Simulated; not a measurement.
# La2B2Ir3: from a guess to a relaxed structure, part 4 of 4

The task: take a trial cell of La2B2Ir3 to zero force and stress.

DFT PBE, scalar-relativistic, plane waves, PAW. The steps go on from the part before.

## Step 5: Full relaxation

The end of the coarse run is made exact in the group found at a tolerance of 0.06 Å and reduced to its primitive cell.

input.yaml

```yaml
crystal:
  lattice:
    - [5.6358708812, 0.0, 0.0]
    - [0.0, 5.6358708812, 0.0]
    - [0.0, 0.0, 4.5847139266]
  atoms:
    - { symbol: La, position: [0.5, 0.5, 0.5] }
    - { symbol: La, position: [0.0, 0.0, 0.0] }
    - { symbol: B, position: [0.5, 0.0, 0.0] }
    - { symbol: B, position: [0.0, 0.5, 0.0] }
    - { symbol: Ir, position: [0.5, 0.0, 0.5] }
    - { symbol: Ir, position: [0.0, 0.5, 0.5] }
    - { symbol: Ir, position: [0.0, 0.0, 0.5] }
basis:
  ecutwfc: 420
kpoints:
  mp_grid: { grid: [8, 8, 8] }
hamiltonian:
  xc: pbe
scf:
  occupations: { method: gaussian, width: 0.1 }
output:
  forces: true
  stress: true
  eigenvalues: true
  write_density: true
  write_potential: true
  elf: true
  volumetric_format: npy
relax:
  adjacent_minimum: "off"
  f_tol: 0.01
  max_steps: 80
  cell: { stress_tol: 0.05 }
```

The run is started by

```console
$ dft run input.yaml --threads 1 --pin off --max-ram 2560MiB --backend cpu --events-out ev --progress --plain --runs-dir out
```

Log:

```text
Warning: RAYON_NUM_THREADS=1 ignored (pool sized by the plan → 1); use --threads N
[... 10 set-up lines as earlier in the session ...]
Crystal: 7 atoms, lattice volume = 145.624 Å³
Basis set: ecut = 420 eV, 2859 PW (Γ), exchange–correlation on 80×80×64 points (8 copies of the dense FFT grid, shifted against one another)
Bands: 48, of which v1, the nominal top of the filled ones, is band 40 counted from 1 (39 counted from 0)
[... 1 set-up line as earlier in the session ...]
Space group: P4/mmm (ITA 123), of the structure as read, at distance tolerance 5.3e-5 Å
k-points: 75 of 512
[... 10 set-up lines as earlier in the session ...]
SCF iter   1: F=—  HF=-48615.670553 eV  |F-HF|=—  |Δ(HF+E_count)|=         —  Δρ=2.29e-2  dr2=1.92e0  ethr=1.77e-3  ⟨swp⟩=5.1  Hψ=14357  notcnv=0
preconditioner: auto → Kerker (q_TF=auto, 2.464 Å⁻¹)  [metal: Δε(μ)=0.031 eV  Ē_g=7.668 eV  σ=0.100 eV  W_gap=0.17  n_scr=30 (ndim 8)  ℏωp=22.0 eV  f_vac=0.000  D(μ)=3.99/eV (n_scr^D=26)]
SCF iter   2: F=—  HF=-48615.497535 eV  |F-HF|=—  |Δ(HF+E_count)|=   1.73e-1  Δρ=1.11e-2  dr2=4.96e-1  ethr=1.77e-3  ⟨swp⟩=2.6  Hψ=4701  notcnv=0  defer=211
SCF iter   3: F=—  HF=-48615.434479 eV  |F-HF|=—  |Δ(HF+E_count)|=   6.31e-2  Δρ=2.33e-3  dr2=2.41e-2  ethr=6.27e-4  ⟨swp⟩=3.0  Hψ=6232  notcnv=0  defer=212
SCF iter   4: F=—  HF=-48615.431043 eV  |F-HF|=—  |Δ(HF+E_count)|=   3.44e-3  Δρ=7.16e-4  dr2=1.96e-3  ethr=3.05e-5  ⟨swp⟩=2.1  Hψ=6265  notcnv=0  defer=213
SCF iter   5: F=—  HF=-48615.430686 eV  |F-HF|=—  |Δ(HF+E_count)|=   3.57e-4  Δρ=2.32e-4  dr2=2.06e-4  ethr=2.48e-6  ⟨swp⟩=2.0  Hψ=5389  notcnv=0  defer=213
SCF iter   6: F=—  HF=-48615.430670 eV  |F-HF|=—  |Δ(HF+E_count)|=   1.63e-5  Δρ=8.22e-5  dr2=2.28e-5  ethr=2.60e-7  ⟨swp⟩=2.0  Hψ=5091  notcnv=0  defer=213
SCF iter   7: F=—  HF=-48615.430658 eV  |F-HF|=—  |Δ(HF+E_count)|=   1.21e-5  Δρ=2.66e-5  dr2=2.15e-6  ethr=2.88e-8  ⟨swp⟩=2.0  Hψ=5437  notcnv=0  defer=213
SCF iter   8: F=—  HF=-48615.430658 eV  |F-HF|=—  |Δ(HF+E_count)|=   3.26e-7  Δρ=1.01e-5  dr2=3.64e-7  ethr=2.72e-9  ⟨swp⟩=2.0  Hψ=5513  notcnv=0  defer=213
SCF iter   9: F=-48615.430658 eV  HF=-48615.430658 eV  |F-HF|=1.22e-8  |Δ(HF+E_count)|=   8.71e-8  Δρ=3.46e-6  dr2=2.48e-8  ethr=1.27e-10  ⟨swp⟩=17.8  Hψ=29739  notcnv=0
SCF 1 converged in 9 iterations: F = -48615.430658 eV  dr2 = 2.48e-8
relax step   1: F+E_penalty+E_count = -48615.43065819 eV  Δ(F+E_penalty+E_count) = +0.000e0 eV  max|allowed force component| = 4.274e-28 eV/Å  Δτ_max = 0.0000 Å  P = -0.253 GPa  Ω = 145.624 Å³  (9 SCF iters, dr2 threshold 1.00e-7 eV, accepted)
Crystal: 7 atoms, lattice volume = 145.516 Å³
[... 2 set-up lines as earlier in the session ...]
iter 1 solved again at ethr=7.96e-7 eV; its pass at ethr=3.10e-3 eV (dr2=6.29e-4 eV) is discarded
SCF iter   1: F=—  HF=-48615.431852 eV  |F-HF|=—  |Δ(HF+E_count)|=         —  Δρ=5.07e-4  dr2=5.82e-4  ethr=7.96e-7  ⟨swp⟩=3.0  Hψ=19666  notcnv=0
preconditioner: auto → Kerker (q_TF=auto, 2.464 Å⁻¹)  [metal: Δε(μ)=0.007 eV  Ē_g=7.862 eV  σ=0.100 eV  W_gap=0.04  n_scr=30 (ndim 8)  ℏωp=22.0 eV  f_vac=0.004  D(μ)=4.93/eV (n_scr^D=30)]
SCF iter   2: F=—  HF=-48615.431762 eV  |F-HF|=—  |Δ(HF+E_count)|=   8.98e-5  Δρ=2.58e-4  dr2=1.45e-4  ethr=7.36e-7  ⟨swp⟩=1.4  Hψ=3784  notcnv=0
SCF iter   3: F=—  HF=-48615.431731 eV  |F-HF|=—  |Δ(HF+E_count)|=   3.08e-5  Δρ=5.51e-5  dr2=8.23e-6  ethr=1.83e-7  ⟨swp⟩=2.2  Hψ=5642  notcnv=0
iter 4 did not close the SCF: its close was put off for the readings that it lacked (scf_convergence_deferred on its scf_iter line)
SCF iter   4: F=-48615.431730 eV  HF=-48615.431730 eV  |F-HF|=4.35e-8  |Δ(HF+E_count)|=   1.30e-6  Δρ=1.65e-5  dr2=4.17e-7  ethr=1.04e-8  ⟨swp⟩=2.0  Hψ=6037  notcnv=0
iter 5 did not close the SCF: its close was put off for the readings that it lacked (scf_convergence_deferred on its scf_iter line)
SCF iter   5: F=-48615.431730 eV  HF=-48615.431730 eV  |F-HF|=9.12e-9  |Δ(HF+E_count)|=   4.18e-8  Δρ=4.71e-6  dr2=3.57e-8  ethr=5.28e-10  ⟨swp⟩=2.1  Hψ=5762  notcnv=0
SCF iter   6: F=-48615.431730 eV  HF=-48615.431730 eV  |F-HF|=1.15e-9  |Δ(HF+E_count)|=   1.67e-8  Δρ=9.47e-7  dr2=1.37e-9  ethr=4.51e-11  ⟨swp⟩=8.9  Hψ=25020  notcnv=0
the search or the solves at the SCF's close seem to have found levels that the self-consistency loop had missed (the run counts 1). By its estimate they hold under 1e-12 electrons; where the run keeps them, the occupations were computed again with them
SCF 2 converged in 6 iterations: F = -48615.431730 eV  dr2 = 1.37e-9
relax step   2: F+E_penalty+E_count = -48615.43173010 eV  Δ(F+E_penalty+E_count) = -1.072e-3 eV  max|allowed force component| = 1.066e-29 eV/Å  Δτ_max = 0.0000 Å  P = +0.020 GPa  Ω = 145.516 Å³  energy of the carried Pulay correction = +6.175e-5 eV  (6 SCF iters, dr2 threshold 7.00e-7 eV, accepted)
Crystal: 7 atoms, lattice volume = 145.412 Å³
iter 1 solved again at ethr=1.29e-7 eV; its pass at ethr=3.10e-3 eV (dr2=1.02e-4 eV) is discarded
SCF iter   1: F=—  HF=-48615.431866 eV  |F-HF|=—  |Δ(HF+E_count)|=         —  Δρ=1.80e-4  dr2=1.00e-4  ethr=1.29e-7  ⟨swp⟩=2.5  Hψ=18158  notcnv=0
preconditioner: auto → Kerker (q_TF=auto, 2.465 Å⁻¹)  [metal: Δε(μ)=0.002 eV  Ē_g=7.859 eV  σ=0.100 eV  W_gap=0.01  n_scr=30 (ndim 8)  ℏωp=22.0 eV  f_vac=0.005  D(μ)=4.97/eV (n_scr^D=30)]
SCF iter   2: F=—  HF=-48615.431844 eV  |F-HF|=—  |Δ(HF+E_count)|=   2.16e-5  Δρ=7.71e-5  dr2=1.74e-5  ethr=1.27e-7  ⟨swp⟩=1.7  Hψ=3997  notcnv=0
SCF iter   3: F=—  HF=-48615.431841 eV  |F-HF|=—  |Δ(HF+E_count)|=   3.26e-6  Δρ=2.38e-5  dr2=1.71e-6  ethr=2.21e-8  ⟨swp⟩=1.9  Hψ=4930  notcnv=0
iter 4 did not close the SCF: its close was put off for the readings that it lacked (scf_convergence_deferred on its scf_iter line)
SCF iter   4: F=-48615.431841 eV  HF=-48615.431841 eV  |F-HF|=6.10e-8  |Δ(HF+E_count)|=   3.77e-7  Δρ=7.11e-6  dr2=1.14e-7  ethr=2.16e-9  ⟨swp⟩=2.0  Hψ=6013  notcnv=0
iter 5 did not close the SCF: its close was put off for the readings that it lacked (scf_convergence_deferred on its scf_iter line)
SCF iter   5: F=-48615.431841 eV  HF=-48615.431841 eV  |F-HF|=4.85e-9  |Δ(HF+E_count)|=   1.58e-8  Δρ=2.12e-6  dr2=1.34e-8  ethr=1.44e-10  ⟨swp⟩=2.1  Hψ=5302  notcnv=0
SCF iter   6: F=-48615.431841 eV  HF=-48615.431841 eV  |F-HF|=3.35e-10  |Δ(HF+E_count)|=  7.28e-12  Δρ=7.41e-7  dr2=2.02e-9  ethr=1.69e-11  ⟨swp⟩=7.6  Hψ=23766  notcnv=0
SCF 3 converged in 6 iterations: F = -48615.431841 eV  dr2 = 2.02e-9
relax step   3: F+E_penalty+E_count = -48615.43184065 eV  Δ(F+E_penalty+E_count) = -1.106e-4 eV  max|allowed force component| = 4.671e-29 eV/Å  Δτ_max = 0.0000 Å  P = +0.046 GPa  Ω = 145.412 Å³  energy of the carried Pulay correction = +8.694e-5 eV  (6 SCF iters, dr2 threshold 1.35e-7 eV, accepted)
Crystal: 7 atoms, lattice volume = 145.479 Å³
iter 1 solved again at ethr=1.44e-8 eV; its pass at ethr=3.10e-3 eV (dr2=1.14e-5 eV) is discarded
SCF iter   1: F=—  HF=-48615.431848 eV  |F-HF|=—  |Δ(HF+E_count)|=         —  Δρ=6.45e-5  dr2=1.30e-5  ethr=1.44e-8  ⟨swp⟩=2.1  Hψ=17920  notcnv=0
preconditioner: auto → Kerker (q_TF=auto, 2.464 Å⁻¹)  [metal: Δε(μ)=0.003 eV  Ē_g=7.859 eV  σ=0.100 eV  W_gap=0.02  n_scr=30 (ndim 8)  ℏωp=22.0 eV  f_vac=0.005  D(μ)=4.96/eV (n_scr^D=30)]
SCF iter   2: F=—  HF=-48615.431833 eV  |F-HF|=—  |Δ(HF+E_count)|=   1.48e-5  Δρ=2.50e-5  dr2=1.84e-6  ethr=1.44e-8  ⟨swp⟩=1.8  Hψ=4002  notcnv=0
SCF iter   3: F=—  HF=-48615.431831 eV  |F-HF|=—  |Δ(HF+E_count)|=   1.93e-6  Δρ=6.53e-6  dr2=9.85e-8  ethr=2.33e-9  ⟨swp⟩=2.1  Hψ=4356  notcnv=0
SCF iter   4: F=—  HF=-48615.431831 eV  |F-HF|=—  |Δ(HF+E_count)|=   1.57e-8  Δρ=2.10e-6  dr2=1.35e-8  ethr=1.25e-10  ⟨swp⟩=2.0  Hψ=6316  notcnv=0
iter 5 did not close the SCF: its close was put off for the readings that it lacked (scf_convergence_deferred on its scf_iter line)
SCF iter   5: F=-48615.431831 eV  HF=-48615.431831 eV  |F-HF|=9.24e-10  |Δ(HF+E_count)|=   1.08e-9  Δρ=8.05e-7  dr2=2.48e-9  ethr=1.71e-11  ⟨swp⟩=2.0  Hψ=5335  notcnv=0
SCF iter   6: F=-48615.431831 eV  HF=-48615.431831 eV  |F-HF|=8.73e-11  |Δ(HF+E_count)|=    0.00e0  Δρ=2.67e-7  dr2=3.20e-10  ethr=3.14e-12  ⟨swp⟩=6.1  Hψ=21216  notcnv=0
SCF 4 converged in 6 iterations: F = -48615.431831 eV  dr2 = 3.20e-10
relax step   4: F+E_penalty+E_count = -48615.43183111 eV  Δ(F+E_penalty+E_count) = +9.539e-6 eV  max|allowed force component| = 3.184e-29 eV/Å  Δτ_max = 0.0000 Å  P = +0.001 GPa  Ω = 145.479 Å³  energy of the carried Pulay correction = +6.678e-5 eV  (6 SCF iters, dr2 threshold 6.81e-9 eV, accepted)
Initial wavefunctions: pseudopotential atomic-orbital guess (no wavefunctions were taken with the density)
iter 1 solved again at ethr=1.41e-7 eV; its pass at ethr=3.10e-3 eV (dr2=1.11e-4 eV) is discarded
SCF iter   1: F=—  HF=-48615.431760 eV  |F-HF|=—  |Δ(HF+E_count)|=         —  Δρ=1.51e-5  dr2=1.44e-8  ethr=1.41e-7  ⟨swp⟩=4.0  Hψ=25548  notcnv=0
eigensolver tolerance schedule: the retry pair's looser diagonalisation over-reported the residual by 7725.46 of it (diagonalisation noise at 0.54 of the residual, at the tolerance the schedule requests for it); recorded, not acted on — ethr = c·dr2/N_el stays at c = 1.0e-1
preconditioner: auto → Kerker (q_TF=auto, 2.464 Å⁻¹)  [metal: Δε(μ)=0.003 eV  Ē_g=7.859 eV  σ=0.100 eV  W_gap=0.01  n_scr=30 (ndim 8)  ℏωp=22.0 eV  f_vac=0.005  D(μ)=4.96/eV (n_scr^D=30)]
SCF iter   2: F=—  HF=-48615.431752 eV  |F-HF|=—  |Δ(HF+E_count)|=   8.52e-6  Δρ=7.66e-6  dr2=3.96e-9  ethr=1.82e-11  ⟨swp⟩=3.6  Hψ=9428  notcnv=0
SCF iter   3: F=—  HF=-48615.431752 eV  |F-HF|=—  |Δ(HF+E_count)|=   7.20e-7  Δρ=9.57e-7  dr2=5.26e-10  ethr=5.01e-12  ⟨swp⟩=2.0  Hψ=6514  notcnv=0
SCF iter   4: F=—  HF=-48615.431752 eV  |F-HF|=—  |Δ(HF+E_count)|=   8.55e-9  Δρ=2.20e-7  dr2=9.04e-11  ethr=1.00e-12  ⟨swp⟩=1.3  Hψ=3622  notcnv=0
iter 5 did not close the SCF: its close was put off for the readings that it lacked (scf_convergence_deferred on its scf_iter line)
SCF iter   5: F=-48615.431752 eV  HF=-48615.431752 eV  |F-HF|=7.28e-12  |Δ(HF+E_count)|=  4.37e-11  Δρ=6.01e-8  dr2=1.68e-11  ethr=1.00e-12  ⟨swp⟩=1.0  Hψ=3604  notcnv=0
iter 6 did not close the SCF: its close was put off for the readings that it lacked (scf_convergence_deferred on its scf_iter line)
SCF iter   6: F=-48615.431752 eV  HF=-48615.431752 eV  |F-HF|=7.28e-12  |Δ(HF+E_count)|=    0.00e0  Δρ=4.44e-8  dr2=3.86e-12  ethr=1.00e-12  ⟨swp⟩=1.5  Hψ=3655  notcnv=0
iter 7 did not close the SCF: its close was put off for the readings that it lacked (scf_convergence_deferred on its scf_iter line)
SCF iter   7: F=-48615.431752 eV  HF=-48615.431752 eV  |F-HF|=1.46e-11  |Δ(HF+E_count)|=  7.28e-12  Δρ=2.46e-8  dr2=7.33e-13  ethr=1.00e-12  ⟨swp⟩=1.7  Hψ=3681  notcnv=0
iter 8 did not close the SCF: its close was put off for the readings that it lacked (scf_convergence_deferred on its scf_iter line)
SCF iter   8: F=-48615.431752 eV  HF=-48615.431752 eV  |F-HF|=7.28e-12  |Δ(HF+E_count)|=  1.46e-11  Δρ=8.47e-9  dr2=8.57e-14  ethr=1.00e-12  ⟨swp⟩=1.5  Hψ=3648  notcnv=0
SCF iter   9: F=-48615.431752 eV  HF=-48615.431752 eV  |F-HF|=7.28e-12  |Δ(HF+E_count)|=    0.00e0  Δρ=2.18e-9  dr2=6.10e-15  ethr=1.00e-12  ⟨swp⟩=5.1  Hψ=14459  notcnv=0
SCF 5 converged in 9 iterations: F = -48615.431752 eV  dr2 = 6.10e-15
relax step   5: F+E_penalty+E_count = -48615.43175226 eV  Δ(F+E_penalty+E_count) = +7.885e-5 eV  max|allowed force component| = 6.114e-30 eV/Å  Δτ_max = 0.0000 Å  P = +0.001 GPa  Ω = 145.479 Å³  stress off target by 2.35e-3 GPa  SCF on the basis re-selected at this cell (its energy is not comparable with the rows above)  (9 SCF iters)
basis re-selected at this cell: Δ(F+E_penalty+E_count) = +7.885e-5 eV, ΔP = +0.001 GPa vs the last step (what re-selecting the basis moved, of the pressure what is left beyond the Pulay correction that the steps carried, after the strain that the cell walked since its last selection, with what the two solves' SCF thresholds leave and, on support functions, any second-order correction that the steps lacked; it is no measure of the basis error at this ecutwfc). This SCF's stress stands 2.35e-3 GPa from its target on what of the cell is left free (relax.cell.stress_tol is 5.00e-2 GPa) and its largest allowed force component is 6.11e-30 eV/Å (relax.f_tol is 1.00e-2 eV/Å): within both
SCF converged after 9 iterations
Free energy (F): -48615.431752 eV
Harris-Foulkes:  -48615.431752 eV  (|F-HF|=7.28e-12)
Internal energy: -48615.406951 eV  (E = F + TS)
E sigma→0 (E₀):  -48615.419352 eV
Entropy (-TS):   -0.024801 eV (-3.543 meV/atom)
Fermi energy:    13.063051 eV
--- Per-component energies (eV) ---
  E_band       = -829.763998
  E_kinetic    = 2342.546820
  E_local      = -7550.723378  (includes V_loc(G=0)·N_el)
  E_nonlocal   = 445.988915
  E_hartree    = 3015.896418
  E_xc         = -1141.121350
  E_vxc        = -1264.138620  (∫ρ·V_xc dr)
  E_paw        = -38666.409994  (= ΣΔE_a)
  E_vpaw       = -835.230778  (= ΣTr[D̂ρ^β])
  E_aug_tail   = 0.000210  (compensation charges beyond the density's cutoff)
  E_ewald      = -7061.584592
  E_smearing   = -0.024801  (= −TS)
  E_closure    = 0.000000  (closes the sum)
  Σ components = -48615.431752   (vs F -48615.431752, Δ=0.00e0)
--- Forces (eV/Å), atoms counted from 1 ---
  atom   1  La    -0.00000000    -0.00000000     0.00000000
  atom   2  La    -0.00000000     0.00000000     0.00000000
  atom   3  B      0.00000000    -0.00000000     0.00000000
  atom   4  B      0.00000000     0.00000000     0.00000000
  atom   5  Ir     0.00000000     0.00000000     0.00000000
  atom   6  Ir    -0.00000000     0.00000000     0.00000000
  atom   7  Ir    -0.00000000     0.00000000     0.00000000
  max |Σ_I F_I| component: 1.24e-29 eV/Å
--- Stress (GPa, compression-positive) ---
        0.000959      -0.000000      -0.000000
       -0.000000       0.000959      -0.000000
       -0.000000      -0.000000       0.002353
  P = ⅓ Tr σ = 0.0014 GPa (0.014 kbar)
--- Band table (eV; the first three rows and the last of 75) ---
  k-point 0: bands = ["-78.8811", "-78.5552", "-78.5551", "-36.5673", "-35.7019", "-35.7019", "-35.6153", "-35.6152", "-35.3248", "-35.3248", "-35.3149", "-35.3149", "-18.9579", "-18.6398", "-2.7900", "-2.7900", "-2.7532", "-2.5551", "-2.3341", "-2.3341", "5.0794", "5.7464", "8.0633", "8.1687", "8.1687", "8.7635", "8.7823", "8.9127", "9.8713", "10.4002", "10.7205", "10.7205", "11.9960", "12.0112", "12.0112", "12.5300", "12.5854", "12.5854", "12.7062", "12.9946", "13.8474", "13.8474", "13.9226", "14.7515", "15.3921", "15.3921", "15.8838", "15.8838"]
  k-point 1: bands = ["-78.8810", "-78.5552", "-78.5551", "-36.5698", "-35.7018", "-35.7018", "-35.6153", "-35.6151", "-35.3248", "-35.3248", "-35.3148", "-35.3148", "-18.9570", "-18.5909", "-2.9116", "-2.7864", "-2.7864", "-2.7503", "-2.3614", "-2.3614", "5.2155", "5.8785", "8.0475", "8.3401", "8.3401", "8.7999", "8.9123", "9.3979", "9.8712", "10.4128", "10.4956", "10.4956", "11.6763", "11.7757", "11.7757", "11.9973", "12.0872", "12.7049", "12.9633", "12.9633", "14.0827", "14.0827", "14.3993", "15.1877", "15.2884", "15.2884", "15.7056", "15.8878"]
  k-point 2: bands = ["-78.8808", "-78.5552", "-78.5551", "-36.5759", "-35.7016", "-35.7016", "-35.6152", "-35.6151", "-35.3248", "-35.3248", "-35.3148", "-35.3148", "-18.9550", "-18.4698", "-3.6277", "-2.8048", "-2.7770", "-2.7770", "-2.4271", "-2.4271", "5.6140", "6.2688", "7.9656", "8.7914", "8.7914", "8.8434", "8.9030", "9.8667", "10.1185", "10.1185", "10.3258", "10.3923", "10.6736", "11.0845", "11.4508", "11.4508", "12.0006", "12.7017", "13.4181", "13.4181", "14.4452", "14.4452", "15.1405", "15.2264", "15.2264", "15.3990", "15.4876", "15.8972"]
  k-point 74: bands = ["-78.8802", "-78.5553", "-78.5553", "-36.5842", "-35.6446", "-35.6446", "-35.6153", "-35.6153", "-35.3766", "-35.3728", "-35.3280", "-35.3209", "-18.9235", "-18.2904", "-4.5087", "-2.9915", "-2.9915", "-2.8810", "-2.5440", "-2.5440", "7.7902", "7.7902", "8.4393", "8.4393", "9.4148", "9.4889", "9.6638", "9.9624", "10.1261", "10.1261", "10.2612", "10.2612", "10.4765", "10.5504", "10.5589", "11.6767", "11.6767", "12.0969", "12.0969", "13.8141", "14.0750", "14.3407", "14.3603", "14.9621", "15.3601", "15.6136", "15.6136", "15.9908"]
--- Relaxed structure (4 steps of the walk, 4 accepted, 1 SCFs on fresh bases) ---
  F+E_penalty+E_count = -48615.43175226 eV   max|allowed force component| = 6.114e-30 eV/Å   (the final SCF, on the basis selected at the relaxed cell)
  cell:  # Å, volume = 145.4785 Å³
    - [5.639771248414386, 1.547336178381249e-33, 4.126253450235827e-34]
    - [1.4441804331558325e-33, 5.639771248414386, 3.0946723567624985e-34]
    - [2.9369822344621326e-34, 2.5174791529808957e-34, 4.573786191155512]
  atoms:
    - { symbol: La, position: [0.5, 0.5, 0.5] }
    - { symbol: La, position: [1.5807203566481365e-34, 4.874664951605722e-37, 0.0] }
    - { symbol: B, position: [0.5, -5.971166603311465e-37, 0.0] }
    - { symbol: B, position: [2.2953772266436917e-34, 0.5, 5.345529420184391e-51] }
    - { symbol: Ir, position: [0.5, -1.1322571403483174e-37, 0.5] }
    - { symbol: Ir, position: [-1.704815739230334e-34, 0.5, 0.5] }
    - { symbol: Ir, position: [-1.2841643338465386e-34, 2.538639693623512e-37, 0.5] }
```

It took 5.9 min on 1 thread of Intel Xeon at 2.50GHz (Skylake/Cascade Lake), shared host; peak memory 0.71 GiB.

Relaxation path:

```csv
step,energy from step 1 (eV/cell),largest force component (eV/Å),pressure (GPa),volume (Å³)
1,0.0000,0.0000,-0.25,145.62
2,-0.0011,0.0000,0.02,145.52
3,-0.0012,0.0000,0.05,145.41
4,-0.0012,0.0000,0.00,145.48
5,-0.0011,0.0000,0.00,145.48
```

Step 1 is the start. Step 5 repeats the geometry before it on a plane-wave basis chosen anew for that cell, so its energy need not be comparable with the rows above.

|  | before | after | change |
| --- | --- | --- | --- |
| a (Å) | 5.636 | 5.640 | +0.1 % |
| b (Å) | 5.636 | 5.640 | +0.1 % |
| c (Å) | 4.585 | 4.574 | -0.2 % |
| volume (Å³/atom) | 20.80 | 20.78 | -0.1 % |
| shortest distance (Å) | 2.292 | 2.287 | -0.2 % |
| space group (0.01 Å) | P4/mmm | P4/mmm | same |

The run keeps the 16 symmetry operations of the start, so it could not have lowered the symmetry.

Density in a lattice plane of the grid's cell (edges 5.64 and 4.57 Å, at 0.000 of the third edge), which holds La and B and Ir.

Values in e/Å³, 10 rows by 12 columns:
```
1.57 1.56 0.69 0.19 0.26 0.57 0.77 0.57 0.26 0.19 0.69 1.56
1.32 0.93 0.33 0.15 0.23 0.45 0.61 0.45 0.23 0.15 0.33 0.93
1.48 0.93 0.34 0.20 0.30 0.73 1.16 0.73 0.30 0.20 0.34 0.93
6.84 4.00 0.70 0.31 0.69 3.91 6.74 3.91 0.69 0.31 0.70 4.00
9.01 6.55 1.04 0.37 1.08 6.66 9.02 6.66 1.08 0.37 1.04 6.55
6.84 4.00 0.70 0.31 0.69 3.91 6.74 3.91 0.69 0.31 0.70 4.00
1.48 0.93 0.34 0.20 0.30 0.73 1.16 0.73 0.30 0.20 0.34 0.93
1.32 0.93 0.33 0.15 0.23 0.45 0.61 0.45 0.23 0.15 0.33 0.93
1.57 1.56 0.69 0.19 0.26 0.57 0.77 0.57 0.26 0.19 0.69 1.56
1.51 1.69 1.00 0.23 0.28 0.51 0.28 0.51 0.28 0.23 1.00 1.69
```
Columns run along the first of these edges and rows up along the second, over one cell in 12 and 10 even steps from the bottom left corner. Atoms in the plane (fractional): La at (0.00, 1.00), B at (0.50, 0.00), Ir at (0.50, 0.50), Ir at (1.00, 0.50).

ELF in the same plane.

Values, 10 rows by 12 columns:
```
0.36 0.69 0.66 0.16 0.58 0.77 0.69 0.77 0.58 0.16 0.66 0.69
0.65 0.58 0.27 0.16 0.49 0.68 0.70 0.68 0.49 0.16 0.27 0.58
0.35 0.34 0.29 0.27 0.30 0.29 0.32 0.29 0.30 0.27 0.29 0.34
0.62 0.61 0.30 0.33 0.30 0.63 0.67 0.63 0.30 0.33 0.30 0.61
0.33 0.63 0.30 0.35 0.35 0.66 0.38 0.66 0.35 0.35 0.30 0.63
0.62 0.61 0.30 0.33 0.30 0.63 0.67 0.63 0.30 0.33 0.30 0.61
0.35 0.34 0.29 0.27 0.30 0.29 0.32 0.29 0.30 0.27 0.29 0.34
0.65 0.58 0.27 0.16 0.49 0.68 0.70 0.68 0.49 0.16 0.27 0.58
0.36 0.69 0.66 0.16 0.58 0.77 0.69 0.77 0.58 0.16 0.66 0.69
0.03 0.51 0.83 0.21 0.53 0.27 0.00 0.27 0.53 0.21 0.83 0.51
```
Columns run along the first of these edges and rows up along the second, over one cell in 12 and 10 even steps from the bottom left corner. Atoms in the plane (fractional): La at (0.00, 1.00), B at (0.50, 0.00), Ir at (0.50, 0.50), Ir at (1.00, 0.50).

Both are smooth fields of the valence electrons: close to the nuclei they are not physical.

Outside the cores ELF peaks at 0.87 in the shell around B, 0.6 Å from B.

## Step 6: Summary of results

What follows sums up all 4 parts. Changes of volume or cell count from the first structure of part 1.

| quantity | value |
| --- | --- |
| symmetry at the end (tolerance 0.05 Å) | space group P4/mmm (No. 123) |
| conventional cell | a = 5.640 Å, b = 5.640 Å, c = 4.574 Å, α = 90.00°, β = 90.00°, γ = 90.00° |
| volume | 20.78 Å³/atom |
| energy over the elements | +0.36 eV/atom |
| gap on the mesh | none (metal) |

**Reading.** The space group P4/mmm (No. 123) is kept, and the volume per atom grows by 29.7 % from the first guess. The formation energy is positive, so the separate elements lie lower. No finished test with a distortion of lower symmetry is shown, so the end may be a saddle point. The runs treat Ir, La without spin-orbit coupling. Other magnetic orders were not searched.
